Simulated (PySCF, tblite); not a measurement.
# Be2Cl2H4N2: changes of charge

What do calculations give for the changes of charge of Be2Cl2H4N2?

Programs: tblite 0.8.0 and PySCF 2.14.0, with routines of our own; each step states its level. All values are computed. Atoms count from 0.

## Step 1: The system as given

10 atoms, charge 0, multiplicity 1; geometry from: start built from the parent or by distance geometry.

## Step 2: Optimising the geometry with GFN2-xTB

Job settings and geometry (Å):

```
{"job": {"kind": "relax", "xc": "GFN2-xTB", "basis": "xTB"}, "charge": 0, "multiplicity": 1}
Be     1.101700    -0.078800     0.222500
Cl     2.851100     0.206800     0.403900
N     -0.236600     0.340200     1.198600
Be    -1.000900     0.365000    -0.359300
Cl    -2.412100     1.261400    -0.992800
N      0.142900    -0.673300    -1.077600
H     -0.244900     1.181500     1.770700
H     -0.561200    -0.373700     1.826400
H     -0.053600    -1.666300    -1.008800
H      0.431600    -0.553400    -2.028700
```

Run with:

```console
OMP_NUM_THREADS=1 python redox_run.py task.json out
```

This one command runs all jobs of the session in turn.

The log of the run:

```text
step      E/eV     max force
  0    -503.74451    0.580
  1    -503.75820    0.280
  2    -503.76183    0.149
  3    -503.76339    0.081
  4    -503.76379    0.069
  5    -503.76434    0.044
  6    -503.76446    0.034
  7    -503.76455    0.031
  8    -503.76463    0.026
  9    -503.76469    0.015
 10    -503.76471    0.009
```

Along the way:

| step | energy from step 0 (eV) | largest force (eV/Å) |
| --- | --- | --- |
| 0 | 0.0000 | 0.5796 |
| 1 | -0.0137 | 0.2799 |
| 2 | -0.0173 | 0.1494 |
| 3 | -0.0189 | 0.0810 |
| 4 | -0.0193 | 0.0691 |
| 5 | -0.0198 | 0.0442 |
| 6 | -0.0199 | 0.0336 |
| 7 | -0.0200 | 0.0307 |
| 8 | -0.0201 | 0.0259 |
| 9 | -0.0202 | 0.0154 |
| 10 | -0.0202 | 0.0095 |

Close pairs (by a distance rule), those that changed most:

| bond | before (Å) | after (Å) | change (Å) |
| --- | --- | --- | --- |
| N2–Be3 | 1.735 | 1.705 | -0.030 |
| Be0–Cl1 | 1.782 | 1.808 | +0.026 |
| Be3–Cl4 | 1.788 | 1.808 | +0.020 |
| Be0–N5 | 1.721 | 1.705 | -0.017 |
| N5–H9 | 1.001 | 1.015 | +0.013 |
| N2–H7 | 1.005 | 1.013 | +0.009 |
| Be0–N2 | 1.709 | 1.705 | -0.004 |
| N2–H6 | 1.017 | 1.015 | -0.003 |

The final coordinates are the input of the step that follows.

## Step 3: Infrared spectrum with GFN2-xTB

Job settings and geometry (Å):

```
{"job": {"kind": "ir", "xc": "GFN2-xTB", "basis": "xTB"}, "charge": 0, "multiplicity": 1}
Be     1.087851    -0.071387     0.219200
Cl     2.864495     0.206486     0.405314
N     -0.247646     0.350516     1.191548
Be    -0.998840     0.347058    -0.339270
Cl    -2.411595     1.264019    -0.996058
N      0.152291    -0.674726    -1.071962
H     -0.237471     1.181418     1.773567
H     -0.563978    -0.376952     1.822072
H     -0.062031    -1.663015    -1.010584
H      0.434691    -0.554098    -2.038873
```

The log of the run:

```text
mode    cm-1     km/mol
  1      34.3     13.20
  2     141.7     19.13
  3     191.1      0.58
  4     200.3      2.92
  5     207.0      0.00
  6     274.8      4.55
  7     359.6     10.75
  8     392.0      1.91
  9     493.8    120.82
 10     552.7      0.03
 11     584.5    198.02
 12     625.7      2.31
 13     634.6    185.57
 14     737.7    254.55
 15     809.1     21.58
 16     866.1      0.07
 17     898.4   1317.33
 18     904.4     70.51
 19    1530.2    162.83
 20    1539.2     21.75
 21    3408.7      0.92
 22    3410.7      1.20
 23    3445.7      7.66
 24    3449.7     20.93
ZPE 153.671  H(298)-E 178.176  G(298)-E 68.574 kJ/mol  S 367.61 J/(mol K)
```

The strongest bands and the atoms that carry them (share of the mass-weighted mode):

| cm⁻¹ | km/mol | atoms |
| --- | --- | --- |
| 494 | 120.8 | N2 25 %, N5 25 %, Be3 12 %, Be0 12 % |
| 584 | 198.0 | N2 27 %, N5 27 %, H6 12 %, H9 12 % |
| 635 | 185.6 | H7 26 %, H6 20 %, H8 16 %, H9 14 % |
| 738 | 254.6 | Be0 33 %, Be3 33 %, N5 15 %, N2 15 % |
| 898 | 1317.3 | H9 21 %, H6 21 %, Be3 13 %, Be0 13 % |
| 904 | 70.5 | Be0 43 %, Be3 43 % |
| 1530 | 162.8 | H6 25 %, H9 23 %, H7 23 %, H8 21 % |
| 1539 | 21.8 | H9 25 %, H8 23 %, H6 23 %, H7 22 % |

## Step 4: Relaxing the molecule at BP86-D3(BJ)/ma-def2-SVP

The job, as its differences from that of step 3:

```diff
@@ -1,2 +1,2 @@
-{"job": {"kind": "ir", "xc": "GFN2-xTB", "basis": "xTB"}, "charge": 0, "multiplicity": 1}
+{"job": {"xc": "BP86", "basis": "ma-def2-SVP", "d3": "d3bj", "grid": 1, "kind": "geom"}, "charge": 0, "multiplicity": 1}
 Be     1.087851    -0.071387     0.219200
```

The log of the run:

```text
step   0  E = -1061.80407111  max force = 0.025210
step   1  E = -1061.80891990  max force = 0.006377
step   2  E = -1061.80964932  max force = 0.005626
step   3  E = -1061.80996887  max force = 0.001323
step   4  E = -1061.81004198  max force = 0.000847
step   5  E = -1061.81012218  max force = 0.000312
step   6  E = -1061.81015868  max force = 0.000175
step   7  E = -1061.81020730  max force = 0.000291
step   8  E = -1061.81033503  max force = 0.002172
step   9  E = -1061.81042929  max force = 0.001450
step  10  E = -1061.81046678  max force = 0.000971
step  11  E = -1061.81048333  max force = 0.001318
step  12  E = -1061.81047775  max force = 0.001700
step  13  E = -1061.81050076  max force = 0.001033
step  14  E = -1061.81052674  max force = 0.000734
step  15  E = -1061.81053931  max force = 0.000652
step  16  E = -1061.81055170  max force = 0.000527
step  17  E = -1061.81056117  max force = 0.000426
optimisation converged
```

It took 97 s on 1 thread of Arm Neoverse V1, shared host.

Relaxation path:

| step | energy from step 0 (eV) | largest force component (eV/Å) |
| --- | --- | --- |
| 0 | 0.0000 | 1.2964 |
| 1 | -0.1319 | 0.3279 |
| 2 | -0.1518 | 0.2893 |
| 3 | -0.1605 | 0.0680 |
| 4 | -0.1625 | 0.0436 |
| 5 | -0.1647 | 0.0160 |
| 6 | -0.1657 | 0.0090 |
| 7 | -0.1670 | 0.0150 |
| 8 | -0.1704 | 0.1117 |
| 9 | -0.1730 | 0.0746 |
| 10 | -0.1740 | 0.0499 |
| 11 | -0.1745 | 0.0678 |
| 12 | -0.1743 | 0.0874 |
| 13 | -0.1750 | 0.0531 |
| 14 | -0.1757 | 0.0377 |
| 15 | -0.1760 | 0.0335 |
| 16 | -0.1763 | 0.0271 |
| 17 | -0.1766 | 0.0219 |

Distances of close pairs at the start and the end, largest changes first:

| bond | before (Å) | after (Å) | change (Å) |
| --- | --- | --- | --- |
| Be3–Cl4 | 1.808 | 1.886 | +0.078 |
| Be0–Cl1 | 1.808 | 1.885 | +0.077 |
| N5–H8 | 1.013 | 1.032 | +0.019 |
| N2–H7 | 1.013 | 1.032 | +0.019 |
| N5–H9 | 1.015 | 1.031 | +0.017 |
| N2–H6 | 1.015 | 1.031 | +0.017 |
| Be3–N5 | 1.705 | 1.707 | +0.003 |
| Be0–N2 | 1.705 | 1.707 | +0.002 |

The final coordinates are the input of the step that follows.

| at the end point | value |
| --- | --- |
| point group (found at 0.08 Å tolerance) | C2v |
| rotational constants (GHz, main isotopes) | 8.078, 0.756, 0.698 |
| dipole moment (D) | 0.59 |

## Step 5: Single point (Be₂Cl₂H₄N₂): BP86-D3(BJ)/ma-def2-SVP

Geometry: BP86-D3(BJ)/ma-def2-SVP.

Job settings and geometry (Å):

```
{"job": {"kind": "sp", "xc": "BP86", "basis": "ma-def2-SVP", "d3": "d3bj", "grid": 2}, "charge": 0, "multiplicity": 1}
Be     1.057520    -0.318955     0.306655
Cl     2.809225    -0.797704     0.812002
N     -0.072961     0.752407     1.004747
Be    -1.030148     0.360663    -0.351469
Cl    -2.687065     1.020504    -0.965521
N      0.054789    -0.793628    -0.988593
H      0.204513     1.737385     1.133150
H     -0.446558     0.469479     1.924528
H     -0.263317    -1.775587    -0.971938
H      0.398949    -0.652323    -1.950521
```

The log of the run:

```text
coarse grid: 9976 points
cycle   1  E = -1061.5960037490  dE =  3.025e-01  |g| = 6.584e-01  |ddm| = 6.950e+00
cycle   2  E = -1061.4307123024  dE =  1.653e-01  |g| = 1.080e+00  |ddm| = 3.661e+00
cycle   3  E = -1061.6977978931  dE = -2.671e-01  |g| = 1.108e-01  |ddm| = 1.598e+00
cycle   4  E = -1061.7009512641  dE = -3.153e-03  |g| = 3.044e-02  |ddm| = 1.724e-01
cycle   5  E = -1061.7011676993  dE = -2.164e-04  |g| = 9.646e-03  |ddm| = 8.611e-02
cycle   6  E = -1061.7011959955  dE = -2.830e-05  |g| = 1.298e-03  |ddm| = 4.688e-02
cycle   7  E = -1061.7011965757  dE = -5.802e-07  |g| = 2.527e-04  |ddm| = 5.360e-03
final grid: 89024 points
cycle   8  E = -1061.8105332761  dE = -9.625e-05  |g| = 5.270e-03  |ddm| = 1.167e-01
cycle   9  E = -1061.8105220678  dE =  1.121e-05  |g| = 8.935e-03  |ddm| = 3.432e-02
cycle  10  E = -1061.8105395693  dE = -1.750e-05  |g| = 9.115e-04  |ddm| = 1.363e-02
cycle  11  E = -1061.8105397773  dE = -2.080e-07  |g| = 2.069e-04  |ddm| = 2.825e-03
cycle  12  E = -1061.8105397888  dE = -1.153e-08  |g| = 6.176e-05  |ddm| = 6.729e-04
cycle  13  E = -1061.8105397899  dE = -1.108e-09  |g| = 9.389e-06  |ddm| = 2.192e-04
converged SCF energy = -1061.8105397899
```

It took 7.9 s on 1 thread of Arm Neoverse V1, shared host.

## Step 6: Single point (Be₂Cl₂H₄N₂− (doublet)): BP86-D3(BJ)/ma-def2-SVP

Geometry: BP86-D3(BJ)/ma-def2-SVP, that of another charge or spin state.

The job, as its differences from that of step 5:

```diff
@@ -1,2 +1,2 @@
-{"job": {"kind": "sp", "xc": "BP86", "basis": "ma-def2-SVP", "d3": "d3bj", "grid": 2}, "charge": 0, "multiplicity": 1}
+{"job": {"kind": "sp", "xc": "BP86", "basis": "ma-def2-SVP", "d3": "d3bj", "grid": 2}, "charge": -1, "multiplicity": 2}
 Be     1.057520    -0.318955     0.306655
```

The log of the run:

```text
final grid: 89024 points
cycle   1  E = -1061.7373273156  dE =  2.569e-02  |g| = 3.352e-01  |ddm| = 6.719e+00
cycle   2  E = -1061.5093276869  dE =  2.280e-01  |g| = 6.839e-01  |ddm| = 7.132e+00
cycle   3  E = -1061.8171759696  dE = -3.078e-01  |g| = 4.775e-02  |ddm| = 4.907e+00
cycle   4  E = -1061.8183446679  dE = -1.169e-03  |g| = 2.744e-02  |ddm| = 7.696e-01
cycle   5  E = -1061.8188655972  dE = -5.209e-04  |g| = 3.295e-03  |ddm| = 3.345e-01
cycle   6  E = -1061.8188836789  dE = -1.808e-05  |g| = 2.234e-03  |ddm| = 2.980e-01
cycle   7  E = -1061.8188878167  dE = -4.138e-06  |g| = 5.079e-04  |ddm| = 8.569e-02
cycle   8  E = -1061.8188881750  dE = -3.583e-07  |g| = 2.535e-04  |ddm| = 6.137e-02
cycle   9  E = -1061.8188882293  dE = -5.431e-08  |g| = 1.375e-04  |ddm| = 2.627e-02
cycle  10  E = -1061.8188882406  dE = -1.130e-08  |g| = 4.219e-05  |ddm| = 8.622e-03
cycle  11  E = -1061.8188882423  dE = -1.652e-09  |g| = 1.010e-05  |ddm| = 5.964e-03
converged SCF energy = -1061.8188882423
```

It took 10 s on 1 thread of Arm Neoverse V1, shared host.

## Step 7: Relaxing the molecule with GFN2-xTB

This step treats Be₂Cl₂H₄N₂− (doublet).

Job settings and geometry (Å):

```
{"job": {"kind": "relax", "xc": "GFN2-xTB", "basis": "xTB"}, "charge": -1, "multiplicity": 2}
Be     1.073800    -0.325100     0.301400
Cl     2.798500    -0.789000     0.789000
N     -0.055500     0.744800     1.007900
Be    -1.032600     0.375300    -0.372100
Cl    -2.690300     1.016700    -0.954200
N      0.043800    -0.795400    -0.997400
H      0.204900     1.743200     1.122100
H     -0.435100     0.478500     1.929600
H     -0.254300    -1.782400    -0.973200
H      0.389600    -0.655000    -1.945200
```

The log of the run:

```text
step      E/eV     max force
  0    -506.13449    2.153
  1    -506.34326    1.810
  2    -506.65972    2.276
  3    -507.00718    2.541
  4    -507.20887    1.124
  5    -507.30887    0.907
  6    -507.39073    0.644
  7    -507.45130    0.746
  8    -507.49287    0.632
  9    -507.52916    0.677
 10    -507.57177    0.677
 11    -507.63964    0.885
 12    -507.69117    0.569
 13    -507.70575    0.385
 14    -507.72797    0.350
 15    -507.73768    0.464
 16    -507.76089    0.656
 17    -507.78264    0.653
 18    -507.81891    0.493
 19    -507.85690    0.460
 20    -507.89238    0.357
 21    -507.90763    0.519
 22    -507.89510    1.054
 23    -507.92401    0.305
 24    -507.93165    0.279
 25    -507.95502    0.229
 26    -507.96996    0.351
 27    -507.97624    0.213
 28    -507.98033    0.191
 29    -507.98571    0.197
 30    -507.99383    0.236
 31    -508.00277    0.413
 32    -508.01059    0.460
 33    -508.01980    0.422
 34    -508.03426    0.316
 35    -508.04504    0.301
 36    -508.05021    0.196
 37    -508.05291    0.121
 38    -508.05435    0.092
 39    -508.05496    0.051
 40    -508.05520    0.048
 41    -508.05530    0.036
 42    -508.05538    0.019
 43    -508.05544    0.012
 44    -508.05546    0.006
```

Step by step: (not every step is listed)

| step | energy from step 0 (eV) | largest force (eV/Å) |
| --- | --- | --- |
| 0 | 0.0000 | 2.1531 |
| 1 | -0.2088 | 1.8098 |
| 2 | -0.5252 | 2.2756 |
| 3 | -0.8727 | 2.5413 |
| 4 | -1.0744 | 1.1239 |
| 5 | -1.1744 | 0.9070 |
| 6 | -1.2562 | 0.6437 |
| 7 | -1.3168 | 0.7459 |
| 8 | -1.3584 | 0.6324 |
| 11 | -1.5051 | 0.8855 |
| 14 | -1.5935 | 0.3504 |
| 17 | -1.6481 | 0.6534 |
| 20 | -1.7579 | 0.3567 |
| 23 | -1.7895 | 0.3048 |
| 26 | -1.8355 | 0.3509 |
| 29 | -1.8512 | 0.1967 |
| 32 | -1.8761 | 0.4599 |
| 35 | -1.9105 | 0.3011 |
| 38 | -1.9199 | 0.0925 |
| 39 | -1.9205 | 0.0512 |
| 40 | -1.9207 | 0.0479 |
| 41 | -1.9208 | 0.0362 |
| 42 | -1.9209 | 0.0186 |
| 43 | -1.9209 | 0.0121 |
| 44 | -1.9210 | 0.0062 |

Distances of close pairs at the start and the end, largest changes first:

| bond | before (Å) | after (Å) | change (Å) |
| --- | --- | --- | --- |
| Be0–Be3 | 2.320 | 1.900 | -0.420 |
| Be0–Cl1 | 1.851 | 1.963 | +0.112 |
| Be3–Cl4 | 1.870 | 1.961 | +0.091 |
| Be0–N2 | 1.709 | 1.780 | +0.072 |
| Be3–N5 | 1.709 | 1.776 | +0.067 |
| Be0–N5 | 1.723 | 1.780 | +0.057 |
| N2–Be3 | 1.731 | 1.775 | +0.044 |
| N2–H6 | 1.038 | 1.013 | -0.026 |

The end geometry stands in the next job.

## Step 8: Vibrational analysis with GFN2-xTB

Job settings and geometry (Å):

```
{"job": {"kind": "ir", "xc": "GFN2-xTB", "basis": "xTB"}, "charge": -1, "multiplicity": 2}
Be     1.129476     0.186026    -0.086974
Cl     2.962102    -0.310803     0.412102
N     -0.140367     0.617429     1.084164
Be    -0.605315     0.743626    -0.624317
Cl    -2.325896     1.433740    -1.263861
N     -0.022620    -0.914154    -0.880218
H     -0.092241     1.389979     1.736986
H     -0.548421    -0.150671     1.604117
H     -0.431966    -1.630694    -0.292143
H      0.117960    -1.352929    -1.781872
```

The log of the run:

```text
mode    cm-1     km/mol
  1      87.3     11.68
  2      97.0      4.59
  3     115.6      8.68
  4     188.9      0.00
  5     202.2      3.15
  6     270.2      7.04
  7     305.2      0.02
  8     379.4      0.03
  9     456.1      8.51
 10     541.9    337.17
 11     552.1      7.02
 12     597.5      0.14
 13     633.3    266.37
 14     651.7    234.55
 15     658.6     87.97
 16     700.3      0.07
 17     727.1    643.68
 18     866.2     34.64
 19    1583.6     22.27
 20    1598.7     13.54
 21    3372.2      0.62
 22    3375.7     67.47
 23    3419.6      0.12
 24    3425.1     34.10
ZPE 148.369  H(298)-E 174.131  G(298)-E 60.386 kJ/mol  S 381.50 J/(mol K)
```

Which atoms move in the most intense modes:

| cm⁻¹ | km/mol | atoms |
| --- | --- | --- |
| 542 | 337.2 | Be3 34 %, Be0 32 %, H9 11 %, H6 11 % |
| 633 | 266.4 | Be3 31 %, Be0 29 %, N2 17 %, N5 17 % |
| 652 | 234.6 | Be0 26 %, Be3 23 %, N5 13 %, N2 12 % |
| 659 | 88.0 | H9 17 %, H6 17 %, H7 17 %, H8 17 % |
| 727 | 643.7 | H8 22 %, H7 22 %, H9 17 %, H6 17 % |
| 866 | 34.6 | Be3 48 %, Be0 47 % |
| 3376 | 67.5 | H7 46 %, H8 45 % |
| 3425 | 34.1 | H9 46 %, H6 40 % |

(Part 1 of 2 ends here.)
